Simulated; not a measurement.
# P: what a guessed cell relaxes into

Where does this trial cell of P go when cell and atoms are let free?

Method: DFT PBE, scalar-relativistic, plane waves, PAW.

## Step 1: The starting structure

It takes space group Pmna (No. 53, orthorhombic). The conventional cell has a = 3.790 Å, b = 3.753 Å, c = 5.052 Å, α = 90.00°, β = 90.00°, γ = 90.00°. P (site symmetry m) has 1 P at 1.52 Å as nearest neighbours. P (site symmetry 2/m) has 2 P at 1.52 Å as nearest neighbours.

As a file:

```cif
data_structure
_symmetry_space_group_name_H-M 'P 1'
_symmetry_Int_Tables_number 1
_cell_length_a 3.7898
_cell_length_b 3.7529
_cell_length_c 5.0516
_cell_angle_alpha 90.000
_cell_angle_beta 90.000
_cell_angle_gamma 90.000
_cell_volume 71.85
loop_
_atom_site_label
_atom_site_type_symbol
_atom_site_fract_x
_atom_site_fract_y
_atom_site_fract_z
_atom_site_occupancy
P1 P 0.00000 0.26404 0.27276 1
P2 P 0.50000 0.73596 0.77276 1
P3 P 0.50000 0.26404 0.22724 1
P4 P 0.00000 0.73596 0.72724 1
P5 P 0.50000 0.00000 0.00000 1
P6 P 0.00000 0.00000 0.50000 1
```

Recipe of the guess: random cell by space group and Wyckoff sites (Pmna, No. 53). The dimensions are guesses.

## Step 2: The guess as it stands, on a coarse mesh

Input file input.yaml:

```yaml
crystal:
  lattice:
    - [3.78982582, 0.0, 0.0]
    - [0.0, 3.7529481, 0.0]
    - [0.0, 0.0, 5.0516002]
  atoms:
    - { symbol: P, position: [0.0, 0.26403994, 0.27276253] }
    - { symbol: P, position: [0.5, 0.73596006, 0.77276253] }
    - { symbol: P, position: [0.5, 0.26403994, 0.22723747] }
    - { symbol: P, position: [0.0, 0.73596006, 0.72723747] }
    - { symbol: P, position: [0.5, 0.0, 0.0] }
    - { symbol: P, position: [0.0, 0.0, 0.5] }
basis:
  ecutwfc: 420
kpoints:
  mp_grid: { grid: [4, 4, 4] }
hamiltonian:
  xc: pbe
scf:
  occupations: { method: gaussian, width: 0.1 }
  lower_state_search: "off"
output:
  forces: true
  stress: true
  eigenvalues: true
```

Started as:

```
$ dft run input.yaml --threads 1 --pin off --max-ram 2560MiB --backend cpu --events-out ev --progress --plain --runs-dir out
```

What it wrote, cut to the lines that bear on the results:

```text
Warning: RAYON_NUM_THREADS=1 ignored (pool sized by the plan → 1); use --threads N
[...]
Pseudopotentials: kind: paw
Pseudopotential: P, paw, valence charge 5, recommended cutoff 420 eV (normal), P.paw
Functional definition: PBE
[...]
Crystal: 6 atoms, lattice volume = 71.849 Å³
Basis set: ecut = 420 eV, 1413 PW (Γ), exchange–correlation on 54×54×72 points (8 copies of the dense FFT grid, shifted against one another)
Bands: 21, of which v1, the nominal top of the filled ones, is band 15 counted from 1 (14 counted from 0)
Symmetry: 8 space group operations
Space group: Pmna (ITA 53), of the structure as read, at distance tolerance 4.2e-5 Å
k-points: 27 of 64
[...]
  atom   1  P      0.00000000    24.49301951   -24.93932634
  atom   2  P     -0.00000000   -24.49301951   -24.93932634
  atom   3  P      0.00000000    24.49301951    24.93932634
  atom   4  P      0.00000000   -24.49301951    24.93932634
  atom   5  P      0.00000000     0.00000000    -0.00000000
  atom   6  P     -0.00000000     0.00000000     0.00000000
[...]
--- Stress (GPa, compression-positive) ---
      137.662759      -0.000000       0.000000
       -0.000000     231.173206       0.000000
        0.000000       0.000000     313.553546
  P = ⅓ Tr σ = 227.4632 GPa (2274.632 kbar)
--- Band table (eV; the first three rows and the last of 27) ---
  k-point 0: bands = ["-6.9834", "-3.6567", "-2.2566", "2.2740", "3.3175", "4.3970", "4.5358", "6.8360", "7.1596", "8.0937", "9.2879", "9.3667", "9.5483", "11.6289", "13.5093", "13.9942", "14.0579", "15.3561", "16.4673", "16.7092", "17.9412"]
[...]
```

Run time: 1.9 s. Hardware: 1 thread of Intel Xeon Platinum 8488C (Sapphire Rapids), shared host; peak memory 0.39 GiB.

Read-out: pressure 227.5 GPa, largest force 34.96 eV/Å, gap on this mesh none (metal). A cheap, loose relaxation comes first.

(Part 1 of 4 ends here.)
